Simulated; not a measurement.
# Mn2Be: candidate structures

Which of 2 starting structures gives the lowest energy for Mn2Be? 

Program: an electronic-structure code. Level of theory: DFT PBE, scalar-relativistic, plane waves, PAW. These are calculated values, not measurements.

### 1 The system as given

It takes space group P6/mmm (No. 191, hexagonal). The conventional cell has a = 3.953 Å, b = 3.953 Å, c = 2.513 Å, α = 90.00°, β = 90.00°, γ = 120.00°. Be (site symmetry 6/mmm) is surrounded by 2 Be at 2.51 Å and 12 Mn at 2.61 Å. Around Mn (site symmetry -6m2) lie 5 Mn at 2.28 to 2.51 Å and 6 Be at 2.61 Å.

Coordinates:

```
CELL_PARAMETERS angstrom
3.95303 0.00000 0.00000
-1.97652 3.42343 0.00000
0.00000 0.00000 2.51291
ATOMIC_POSITIONS crystal
Be 0.00000 0.00000 0.00000
Mn 0.33333 0.66667 0.50000
Mn 0.66667 0.33333 0.50000
```

This is candidate A: Li2Pt type (P6/mmm, No. 191).

### 2 Probe: one point at the start (candidate A)

Input file input.yaml:

```yaml
crystal:
  lattice:
    - [3.9530340156, 0.0, 0.0]
    - [-1.9765170078, 3.4234278796, 0.0]
    - [0.0, 0.0, 2.5129063694]
  atoms:
    - { symbol: Be, position: [0.0, 0.0, 0.0] }
    - { symbol: Mn, position: [0.3333333333, 0.6666666667, 0.5], spin: 4.0 }
    - { symbol: Mn, position: [0.6666666667, 0.3333333333, 0.5], spin: 4.0 }
basis:
  ecutwfc: 420
kpoints:
  mp_grid: { grid: [6, 6, 8] }
hamiltonian:
  xc: pbe
scf:
  occupations: { method: gaussian, width: 0.1 }
  lower_state_search: "off"
output:
  forces: true
  stress: true
  eigenvalues: true
  populations: true
magnetization:
  spin_polarized: true
```

Launch:

```bash
$ dft run input.yaml --threads 1 --pin off --max-ram 2560MiB --backend cpu --events-out ev --progress --plain --runs-dir out
```

The program printed (excerpt; [...] marks lines left out):

```text
Warning: RAYON_NUM_THREADS=1 ignored (pool sized by the plan → 1); use --threads N
[...]
Pseudopotentials: kind: paw
Pseudopotential: Be, paw, valence charge 2, recommended cutoff 420 eV (normal), Be.paw
Pseudopotential: Mn, paw, valence charge 15, recommended cutoff 420 eV (normal), Mn.paw
Functional definition: PBE
[...]
Crystal: 3 atoms, lattice volume = 34.007 Å³
Basis set: ecut = 420 eV, 669 PW (Γ), exchange–correlation on 54×54×36 points (8 copies of the dense FFT grid, shifted against one another)
Bands: 24, of which v1, the nominal top of the filled ones, is band 16 counted from 1 (15 counted from 0)
Symmetry: 24 space group operations
Space group: P6/mmm (ITA 191), of the structure as read, at distance tolerance 3.2e-5 Å
[...]
E sigma→0 (E₀):  -7889.883728 eV
Entropy (-TS):   -0.017615 eV (-5.872 meV/atom)
Fermi energy:    14.272609 eV
[...]
--- Forces (eV/Å), atoms counted from 1 ---
  atom   1  Be     0.00000000     0.00000000     0.00000000
  atom   2  Mn     0.00000000     0.00000000     0.00000000
  atom   3  Mn    -0.00000000    -0.00000000    -0.00000000
[...]
--- Stress (GPa, compression-positive) ---
       -8.459747      -0.000000       0.000000
       -0.000000      -8.459747      -0.000000
        0.000000      -0.000000     -22.412446
  P = ⅓ Tr σ = -13.1106 GPa (-131.106 kbar)
--- Band table (eV; the first three rows and the last of 70) ---
[... band rows left out ...]
[...]
--- Löwdin populations: 3 sites ---
  site symbol       q [e]    m [muB]
     0     Be      1.0213    -0.0135
     1     Mn     15.0315     1.2045
     2     Mn     15.0315     1.2045
  spilling = 0.028614 (of n_electrons = 32.000000)
```

It took 6.6 s on 1 thread of Arm Neoverse V1, shared host; peak memory 0.32 GiB.

Per atom:

| atom | moment in the atom's sphere (μB) | Löwdin electrons |
| --- | --- | --- |
| Be1 | -0.05 | 1.02 |
| Mn2 | 1.11 | 15.03 |
| Mn3 | 1.11 | 15.03 |

The Löwdin counts miss 0.92 of the 32 electrons, which the atomic orbitals do not span, so they are no charges.

Read-out: pressure -13.1 GPa, largest force 0.00 eV/Å, gap on this mesh none (metal). Stress or forces are large, so a loose relaxation on a coarse mesh comes first.

### 3 Rough relaxation on the coarse mesh (candidate A)

Input file input.yaml:

```yaml
crystal:
  lattice:
    - [3.9530340156, 0.0, 0.0]
    - [-1.9765170078, 3.4234278796, 0.0]
    - [0.0, 0.0, 2.5129063694]
  atoms:
    - { symbol: Be, position: [0.0, 0.0, 0.0] }
    - { symbol: Mn, position: [0.3333333333, 0.6666666667, 0.5], spin: 1.23 }
    - { symbol: Mn, position: [0.6666666667, 0.3333333333, 0.5], spin: 1.23 }
basis:
  ecutwfc: 420
kpoints:
  mp_grid: { grid: [6, 6, 6] }
hamiltonian:
  xc: pbe
scf:
  occupations: { method: gaussian, width: 0.1 }
  lower_state_search: "off"
output:
  forces: true
  stress: true
  eigenvalues: true
  populations: true
magnetization:
  spin_polarized: true
relax:
  adjacent_minimum: "off"
  f_tol: 0.04
  max_steps: 70
  cell: { stress_tol: 0.4 }
```

Launch:

```bash
$ dft run input.yaml --threads 1 --pin off --max-ram 2560MiB --backend cpu --events-out ev --progress --plain --runs-dir out
```

The program printed:

```text
Warning: RAYON_NUM_THREADS=1 ignored (pool sized by the plan → 1); use --threads N
Engine: dft, aarch64-unknown-linux-gnu
[... 4 set-up lines as earlier in the session ...]
  parameter kappa = 0.804
  parameter beta = 0.06672455060314922
  exchange = pbe_x(kappa = kappa, mu = beta*pi^2/3)
  correlation = pbe_c(beta = beta)
Crystal: 3 atoms, lattice volume = 34.007 Å³
Basis set: ecut = 420 eV, 669 PW (Γ), exchange–correlation on 54×54×36 points (8 copies of the dense FFT grid, shifted against one another)
Bands: 22, of which v1, the nominal top of the filled ones, is band 16 counted from 1 (15 counted from 0)
[... 2 set-up lines as earlier in the session ...]
Magnetic group: BNS 191.233 (UNI 1463), of the structure as read, at distance tolerance 3.2e-5 Å
k-points: 28 of 216
Non-local potential: Be, projectors of the file, l = 0: 2, l = 1: 2, l = 2: 1
Non-local potential: Mn, projectors of the file, l = 0: 3, l = 1: 2, l = 2: 3, l = 3: 1
PAW form: soft (Blöchl's): semilocal exchange-correlation on the pseudo side does not see the compensation charge
PAW one-centre angular grid: Be, 110 points (default); XC on 64 Gauss nodes
PAW one-centre angular grid: Mn, 590 points (default); XC on 64 Gauss nodes
Initial density: superposition of atomic densities (chi_scale 0.1, normalization cell)
Starting moments: Σ|m| = 2.46 μB on 2 of 3 sites
Initial wavefunctions: pseudopotential atomic-orbital guess
Functional: x = pbe(κ = 0.804, μ = 0.2195149727645171), c = pbe(β = 0.06672455060314922)
iter 1 solved again at ethr=2.69e-3 eV; its pass at ethr=3.10e-3 eV (dr2=8.62e-1 eV) is discarded
SCF iter   1: F=—  HF=-7889.959462 eV  |F-HF|=—  |Δ(HF+E_count)|=         —  Δρ=5.31e-2 (↑5.31e-2 ↓3.48e-2)  dr2=8.69e-1  dr2_m=2.53e-1  M=1.759 μB ∫|m|=1.817 μB  β_m=0.30  ethr=2.69e-3  ⟨swp⟩=1.0  Hψ=6201  notcnv=0
preconditioner: auto → none  [metal: Δε(μ)=0.017 eV  Ē_g=5.103 eV  σ=0.100 eV  W_gap=0.09  n_scr=8 (ndim 8)  ℏωp=25.5 eV  f_vac=0.000  D(μ)=4.10/eV (n_scr^D=56)  sad-step TF]
SCF iter   2: F=—  HF=-7889.851473 eV  |F-HF|=—  |Δ(HF+E_count)|=   1.08e-1  Δρ=2.71e-2 (↑2.41e-2 ↓2.71e-2)  dr2=1.92e-1  dr2_m=1.20e-1  M=1.765 μB ∫|m|=1.842 μB  β_m=0.30  ethr=2.69e-3  ⟨swp⟩=2.2  Hψ=1838  notcnv=0
SCF iter   3: F=—  HF=-7889.846255 eV  |F-HF|=—  |Δ(HF+E_count)|=   5.22e-3  Δρ=1.76e-2 (↑1.69e-2 ↓1.76e-2)  dr2=5.92e-2  dr2_m=6.45e-2  M=1.770 μB ∫|m|=1.853 μB  β_m=0.30  ethr=6.01e-4  ⟨swp⟩=2.0  Hψ=1862  notcnv=0  defer=29
SCF iter   4: F=—  HF=-7889.859641 eV  |F-HF|=—  |Δ(HF+E_count)|=   1.34e-2  Δρ=1.08e-2 (↑9.24e-3 ↓1.08e-2)  dr2=2.93e-3  dr2_m=2.90e-2  M=1.807 μB ∫|m|=1.897 μB  β_m=1.00  ethr=1.85e-4  ⟨swp⟩=2.4  Hψ=2086  notcnv=0  defer=31
SCF iter   5: F=—  HF=-7889.886396 eV  |F-HF|=—  |Δ(HF+E_count)|=   2.68e-2  Δρ=2.48e-3 (↑2.48e-3 ↓1.81e-3)  dr2=3.71e-4  dr2_m=1.36e-3  M=1.807 μB ∫|m|=1.925 μB  β_m=1.00  ethr=9.15e-6  ⟨swp⟩=2.0  Hψ=2392  notcnv=0  defer=31
SCF iter   6: F=—  HF=-7889.892318 eV  |F-HF|=—  |Δ(HF+E_count)|=   5.92e-3  Δρ=1.92e-3 (↑1.92e-3 ↓7.94e-4)  dr2=2.84e-4  dr2_m=5.50e-4  M=1.828 μB ∫|m|=1.953 μB  β_m=1.00  ethr=1.16e-6  ⟨swp⟩=2.0  Hψ=2077  notcnv=0  defer=31
SCF iter   7: F=—  HF=-7889.896786 eV  |F-HF|=—  |Δ(HF+E_count)|=   4.47e-3  Δρ=1.02e-3 (↑1.02e-3 ↓6.84e-4)  dr2=2.79e-5  dr2_m=2.22e-4  M=1.845 μB ∫|m|=1.971 μB  β_m=1.00  ethr=8.86e-7  ⟨swp⟩=2.0  Hψ=2008  notcnv=0  defer=30
SCF iter   8: F=—  HF=-7889.899873 eV  |F-HF|=—  |Δ(HF+E_count)|=   3.09e-3  Δρ=8.44e-4 (↑8.44e-4 ↓6.67e-4)  dr2=8.68e-6  dr2_m=1.76e-4  M=1.861 μB ∫|m|=1.987 μB  β_m=1.00  ethr=8.71e-8  ⟨swp⟩=2.1  Hψ=2131  notcnv=0  defer=30
SCF iter   9: F=—  HF=-7889.901888 eV  |F-HF|=—  |Δ(HF+E_count)|=   2.01e-3  Δρ=8.20e-4 (↑8.20e-4 ↓6.36e-4)  dr2=1.01e-5  dr2_m=1.62e-4  M=1.876 μB ∫|m|=2.003 μB  β_m=1.00  ethr=2.71e-8  ⟨swp⟩=2.3  Hψ=2161  notcnv=0  defer=30
SCF iter  10: F=—  HF=-7889.903195 eV  |F-HF|=—  |Δ(HF+E_count)|=   1.31e-3  Δρ=8.42e-4 (↑8.42e-4 ↓6.11e-4)  dr2=2.08e-5  dr2_m=1.55e-4  M=1.891 μB ∫|m|=2.018 μB  β_m=1.00  ethr=2.71e-8  ⟨swp⟩=2.1  Hψ=2154  notcnv=0  defer=30
SCF iter  11: F=—  HF=-7889.904085 eV  |F-HF|=—  |Δ(HF+E_count)|=   8.90e-4  Δρ=1.02e-3 (↑1.02e-3 ↓6.79e-4)  dr2=8.00e-5  dr2_m=1.78e-4  M=1.907 μB ∫|m|=2.035 μB  β_m=1.00  ethr=2.71e-8  ⟨swp⟩=2.1  Hψ=2140  notcnv=0  defer=30
SCF iter  12: F=—  HF=-7889.904652 eV  |F-HF|=—  |Δ(HF+E_count)|=   5.67e-4  Δρ=8.66e-4 (↑8.66e-4 ↓5.82e-4)  dr2=6.09e-5  dr2_m=1.24e-4  M=1.919 μB ∫|m|=2.048 μB  β_m=1.00  ethr=2.71e-8  ⟨swp⟩=2.1  Hψ=2065  notcnv=0  defer=30
SCF iter  13: F=—  HF=-7889.905045 eV  |F-HF|=—  |Δ(HF+E_count)|=   3.93e-4  Δρ=4.46e-4 (↑4.46e-4 ↓3.87e-4)  dr2=9.65e-7  dr2_m=5.39e-5  M=1.927 μB ∫|m|=2.057 μB  β_m=1.00  ethr=2.71e-8  ⟨swp⟩=2.1  Hψ=2118  notcnv=0  defer=30
SCF iter  14: F=—  HF=-7889.905385 eV  |F-HF|=—  |Δ(HF+E_count)|=   3.40e-4  Δρ=6.37e-4 (↑6.37e-4 ↓5.18e-4)  dr2=1.32e-5  dr2_m=9.48e-5  M=1.938 μB ∫|m|=2.069 μB  β_m=1.00  ethr=3.01e-9  ⟨swp⟩=2.4  Hψ=2169  notcnv=0  defer=30
SCF iter  15: F=—  HF=-7889.905592 eV  |F-HF|=—  |Δ(HF+E_count)|=   2.07e-4  Δρ=3.98e-4 (↑3.39e-4 ↓3.98e-4)  dr2=2.21e-6  dr2_m=4.11e-5  M=1.945 μB ∫|m|=2.077 μB  β_m=0.30  ethr=3.01e-9  ⟨swp⟩=2.8  Hψ=2285  notcnv=0  defer=30
Mixer restart at iter 15: flushing history
spin-set hold released at iteration 15 (site moments' squared step at or under half its running peak, from the soft ceiling on): the magnetisation degrees of freedom join the quasi-Newton model from the next iteration; the mixer history was flushed
SCF iter  16: F=—  HF=-7889.905831 eV  |F-HF|=—  |Δ(HF+E_count)|=   2.39e-4  Δρ=6.87e-4 (↑6.87e-4 ↓6.07e-4)  dr2=2.42e-6  dr2_m=1.30e-4  M=1.953 μB ∫|m|=2.085 μB  β_m=0.65  ethr=3.01e-9  ⟨swp⟩=2.2  Hψ=2140  notcnv=0  defer=30
SCF iter  17: F=—  HF=-7889.906123 eV  |F-HF|=—  |Δ(HF+E_count)|=   2.92e-4  Δρ=9.89e-4 (↑9.51e-4 ↓9.89e-4)  dr2=8.58e-6  dr2_m=2.88e-4  M=1.967 μB ∫|m|=2.100 μB  β_m=0.65  ethr=3.01e-9  ⟨swp⟩=2.6  Hψ=2244  notcnv=0  defer=30
SCF iter  18: F=—  HF=-7889.906450 eV  |F-HF|=—  |Δ(HF+E_count)|=   3.26e-4  Δρ=1.83e-3 (↑1.83e-3 ↓3.54e-4)  dr2=8.50e-4  dr2_m=3.25e-4  M=1.987 μB ∫|m|=2.121 μB  β_m=0.11  ethr=3.01e-9  ⟨swp⟩=3.2  Hψ=2814  notcnv=0  defer=30  recentre
SCF iter  19: F=—  HF=-7889.906040 eV  |F-HF|=—  |Δ(HF+E_count)|=   4.10e-4  Δρ=4.36e-4 (↑3.31e-4 ↓4.36e-4)  dr2=4.72e-6  dr2_m=4.48e-5  M=1.970 μB ∫|m|=2.104 μB  β_m=0.17  ethr=3.01e-9  ⟨swp⟩=3.2  Hψ=2810  notcnv=0  defer=30
SCF iter  20: F=—  HF=-7889.906392 eV  |F-HF|=—  |Δ(HF+E_count)|=   3.53e-4  Δρ=4.11e-4 (↑4.11e-4 ↓3.88e-4)  dr2=3.22e-5  dr2_m=2.67e-5  M=1.996 μB ∫|m|=2.131 μB  β_m=0.73  ethr=3.01e-9  ⟨swp⟩=3.2  Hψ=2871  notcnv=0  defer=30
SCF iter  21: F=—  HF=-7889.906547 eV  |F-HF|=—  |Δ(HF+E_count)|=   1.55e-4  Δρ=1.80e-4 (↑1.80e-4 ↓1.76e-4)  dr2=1.99e-7  dr2_m=9.82e-6  M=2.054 μB ∫|m|=2.196 μB  β_m=0.88  ethr=3.01e-9  ⟨swp⟩=3.2  Hψ=2795  notcnv=0  defer=30
SCF iter  22: F=—  HF=-7889.906555 eV  |F-HF|=—  |Δ(HF+E_count)|=   8.21e-6  Δρ=4.14e-5 (↑4.14e-5 ↓2.52e-5)  dr2=3.70e-8  dr2_m=3.39e-7  M=2.046 μB ∫|m|=2.187 μB  β_m=0.94  ethr=3.13e-10  ⟨swp⟩=7.3  Hψ=5714  notcnv=0
iter 23 did not close the SCF: its close was put off until two iterations running show no level that it waits for move by more than its bar (scf_convergence_deferred on its scf_iter line)
SCF iter  23: F=-7889.906556 eV  HF=-7889.906556 eV  |F-HF|=9.39e-10  |Δ(HF+E_count)|=   3.26e-7  Δρ=5.74e-6 (↑5.74e-6 ↓4.34e-6)  dr2=4.22e-9  dr2_m=6.60e-9  M=2.047 μB ∫|m|=2.188 μB  β_m=0.92  ethr=1.16e-10  ⟨swp⟩=4.7  Hψ=4632  notcnv=0
SCF iter  24: F=-7889.906556 eV  HF=-7889.906556 eV  |F-HF|=4.71e-10  |Δ(HF+E_count)|=   6.65e-9  Δρ=1.69e-6 (↑1.69e-6 ↓7.58e-7)  dr2=7.18e-10  dr2_m=3.33e-10  M=2.047 μB ∫|m|=2.187 μB  ethr=1.32e-11  ⟨swp⟩=1.8  Hψ=3706  notcnv=0
SCF 1 converged in 24 iterations: F = -7889.906556 eV  dr2 = 7.18e-10
relax step   1: F+E_penalty+E_count = -7889.90655553 eV  Δ(F+E_penalty+E_count) = +0.000e0 eV  max|allowed force component| = 2.591e-16 eV/Å  Δτ_max = 0.0000 Å  P = -13.776 GPa  Ω = 34.007 Å³  (24 SCF iters, dr2 threshold 1.00e-7 eV, accepted)
[... 20 lines left out ...]
relax step   2: F+E_penalty+E_count = -7890.09961397 eV  Δ(F+E_penalty+E_count) = -1.931e-1 eV  max|allowed force component| = 1.357e-16 eV/Å  Δτ_max = 0.0000 Å  P = -4.590 GPa  Ω = 31.724 Å³  energy of the carried Pulay correction = +6.757e-4 eV  (10 SCF iters, dr2 threshold 3.00e-7 eV, accepted)
[... 12 lines left out ...]
relax step   3: F+E_penalty+E_count = -7890.11196170 eV  Δ(F+E_penalty+E_count) = -1.235e-2 eV  max|allowed force component| = 7.401e-17 eV/Å  Δτ_max = 0.0000 Å  P = +1.386 GPa  Ω = 30.693 Å³  energy of the carried Pulay correction = +9.968e-4 eV  (8 SCF iters, dr2 threshold 3.00e-7 eV, accepted)
[... 13 lines left out ...]
relax step   4: F+E_penalty+E_count = -7890.11327885 eV  Δ(F+E_penalty+E_count) = -1.317e-3 eV  max|allowed force component| = 4.318e-16 eV/Å  Δτ_max = 0.0000 Å  P = -0.003 GPa  Ω = 30.926 Å³  energy of the carried Pulay correction = +9.232e-4 eV  (8 SCF iters, dr2 threshold 3.00e-7 eV, accepted)
[... 11 lines left out ...]
relax step   5: F+E_penalty+E_count = -7890.11234168 eV  Δ(F+E_penalty+E_count) = +9.372e-4 eV  max|allowed force component| = 4.441e-16 eV/Å  Δτ_max = 0.0000 Å  P = -0.000 GPa  Ω = 30.926 Å³  stress off target by 3.52e-2 GPa  SCF on the basis re-selected at this cell (its energy is not comparable with the rows above)  (6 SCF iters)
basis re-selected at this cell: Δ(F+E_penalty+E_count) = +9.372e-4 eV, ΔP = +0.002 GPa vs the last step (what re-selecting the basis moved, of the pressure what is left beyond the Pulay correction that the steps carried, after the strain that the cell walked since its last selection, with what the two solves' SCF thresholds leave and, on support functions, any second-order correction that the steps lacked; it is no measure of the basis error at this ecutwfc). The dense FFT grid was sized anew with the basis: this SCF ran on 27×27×16 points, the steps before it on 27×27×18, so part of this shift can come from that change (see relax.cell in the input reference). This SCF's stress stands 3.52e-2 GPa from its target on what of the cell is left free (relax.cell.stress_tol is 4.00e-1 GPa) and its largest allowed force component is 4.44e-16 eV/Å (relax.f_tol is 4.00e-2 eV/Å): within both
SCF converged after 6 iterations
Magnetization: 1.6232 μB (16.8116 up, 15.1884 down)
Absolute magnetization: 1.7134 μB (∫|ρ↑−ρ↓|, with the PAW one-centre terms)
Spin contamination: 0.0185 ħ² per cell (⟨S²⟩ above its minimum at these occupations)
Per-site moments (μB) at R_I (Å): [(-0.026226840516097187, 0.9717184743572037), (0.7811908774538546, 0.9272654815102555), (0.7811908774538548, 0.9272654815102555)]
Free energy (F): -7890.112342 eV
Harris-Foulkes:  -7890.112342 eV  (|F-HF|=1.63e-10)
Internal energy: -7890.100422 eV  (E = F + TS)
E sigma→0 (E₀):  -7890.106382 eV
Entropy (-TS):   -0.011919 eV (-3.973 meV/atom)
Fermi energy:    16.119717 eV
--- Per-component energies (eV) ---
  E_band       = -419.976643
  E_kinetic    = 638.330236
  E_local      = -4108.653370  (includes V_loc(G=0)·N_el)
  E_nonlocal   = 482.105589
  E_hartree    = 1738.964013
  E_xc         = -250.349119
  E_vxc        = -316.241488  (∫ρ·V_xc dr)
  E_paw        = -2655.942051  (= ΣΔE_a)
  E_vpaw       = -593.446064  (= ΣTr[D̂ρ^β])
  E_aug_tail   = -0.000019  (compensation charges beyond the density's cutoff)
  E_ewald      = -3734.555702
  E_smearing   = -0.011919  (= −TS)
  E_closure    = -0.000000  (closes the sum)
  Σ components = -7890.112342   (vs F -7890.112342, Δ=0.00e0)
--- Forces (eV/Å), atoms counted from 1 ---
  atom   1  Be     0.00000000     0.00000000     0.00000000
  atom   2  Mn     0.00000000    -0.00000000     0.00000000
  atom   3  Mn    -0.00000000     0.00000000    -0.00000000
  max |Σ_I F_I| component: 9.25e-17 eV/Å
--- Stress (GPa, compression-positive) ---
       -0.017930       0.000000       0.000000
       -0.000000      -0.017930       0.000000
        0.000000       0.000000       0.035242
  P = ⅓ Tr σ = -0.0002 GPa (-0.002 kbar)
--- Band table (eV; the first three rows and the last of 56) ---
  k-point 0 ↑: bands = ["-63.6668", "-63.4373", "-32.5681", "-32.5681", "-32.1798", "-32.0431", "-31.9326", "-31.9326", "7.0655", "12.4579", "12.7078", "12.7078", "13.7586", "14.2964", "14.2964", "15.5965", "15.5965", "16.8119", "16.8119", "21.6253", "21.6253", "21.6976"]
  k-point 1 ↑: bands = ["-63.6430", "-63.4155", "-32.5472", "-32.5472", "-32.3472", "-32.1941", "-31.9173", "-31.9173", "7.7899", "12.9825", "13.0269", "13.0269", "13.9207", "13.9207", "14.7369", "15.1220", "15.1220", "16.3429", "16.3429", "21.9733", "21.9733", "22.2224"]
  k-point 2 ↑: bands = ["-63.5953", "-63.3715", "-32.6752", "-32.5052", "-32.5052", "-32.4909", "-31.8864", "-31.8864", "9.6502", "12.8175", "12.8175", "13.7729", "13.7729", "13.8696", "15.0492", "15.0492", "15.4706", "15.4706", "17.0281", "19.9378", "22.7857", "22.7857"]
  k-point 27 ↓: bands = ["-62.5400", "-62.5400", "-31.7487", "-31.7052", "-31.7052", "-31.3531", "-31.3531", "-30.9528", "11.6065", "12.5595", "12.9679", "12.9679", "14.8718", "14.8718", "16.6615", "16.8228", "17.4811", "17.4811", "18.5673", "20.3189", "20.3189", "22.0679"]
--- Relaxed structure (4 steps of the walk, 4 accepted, 1 SCFs on fresh bases) ---
  F+E_penalty+E_count = -7890.11234168 eV   max|allowed force component| = 4.441e-16 eV/Å   (the final SCF, on the basis selected at the relaxed cell)
  cell:  # Å, volume = 30.9264 Å³
    - [3.893505275346866, 1.4099366731207745e-33, 1.370771765534086e-34]
    - [-1.946752637673433, 3.371874478219112, -4.917312760439353e-18]
    - [8.713866581914692e-35, -3.609466006219341e-18, 2.3556811499568573]
  atoms:
    - { symbol: Be, position: [-3.550092575385078e-35, -4.688112841231471e-36, 2.3182538441796384e-69] }
    - { symbol: Mn, position: [0.33333333333333337, 0.6666666666666667, 0.5] }
    - { symbol: Mn, position: [0.6666666666666666, 0.33333333333333337, 0.5] }
--- Löwdin populations: 3 sites ---
  site symbol       q [e]    m [muB]
     0     Be      1.0008     0.0007
     1     Mn     15.0527     0.8398
     2     Mn     15.0527     0.8398
  spilling = 0.027929 (of n_electrons = 32.000000)
```

Run time: 21 s. Hardware: 1 thread of Arm Neoverse V1, shared host; peak memory 0.31 GiB.

Step by step:

| step | energy from step 1 (eV/cell) | largest force component (eV/Å) | pressure (GPa) | volume (Å³) |
| --- | --- | --- | --- | --- |
| 1 | 0.0000 | 0.0000 | -13.78 | 34.01 |
| 2 | -0.1931 | 0.0000 | -4.59 | 31.72 |
| 3 | -0.2054 | 0.0000 | 1.39 | 30.69 |
| 4 | -0.2067 | 0.0000 | 0.00 | 30.93 |
| 5 | -0.2058 | 0.0000 | 0.00 | 30.93 |

Step 1 is the start. Step 5 repeats the geometry before it on a plane-wave basis chosen anew for that cell, so its energy need not be comparable with the rows above.

|  | before | after | change |
| --- | --- | --- | --- |
| a (Å) | 3.953 | 3.894 | -1.5 % |
| b (Å) | 3.953 | 3.894 | -1.5 % |
| c (Å) | 2.513 | 2.356 | -6.3 % |
| volume (Å³/atom) | 11.34 | 10.31 | -9.1 % |
| shortest distance (Å) | 2.282 | 2.248 | -1.5 % |
| space group (0.01 Å) | P6/mmm | P6/mmm | same |

The run keeps the 24 symmetry operations of the start, so it could not have lowered the symmetry.

Per atom:

| atom | moment in the atom's sphere (μB) | Löwdin electrons |
| --- | --- | --- |
| Be1 | -0.03 | 1.00 |
| Mn2 | 0.78 | 15.05 |
| Mn3 | 0.78 | 15.05 |

The Löwdin counts miss 0.89 of the 32 electrons, which the atomic orbitals do not span, so they are no charges.

(Continued in part 2 of 4.)
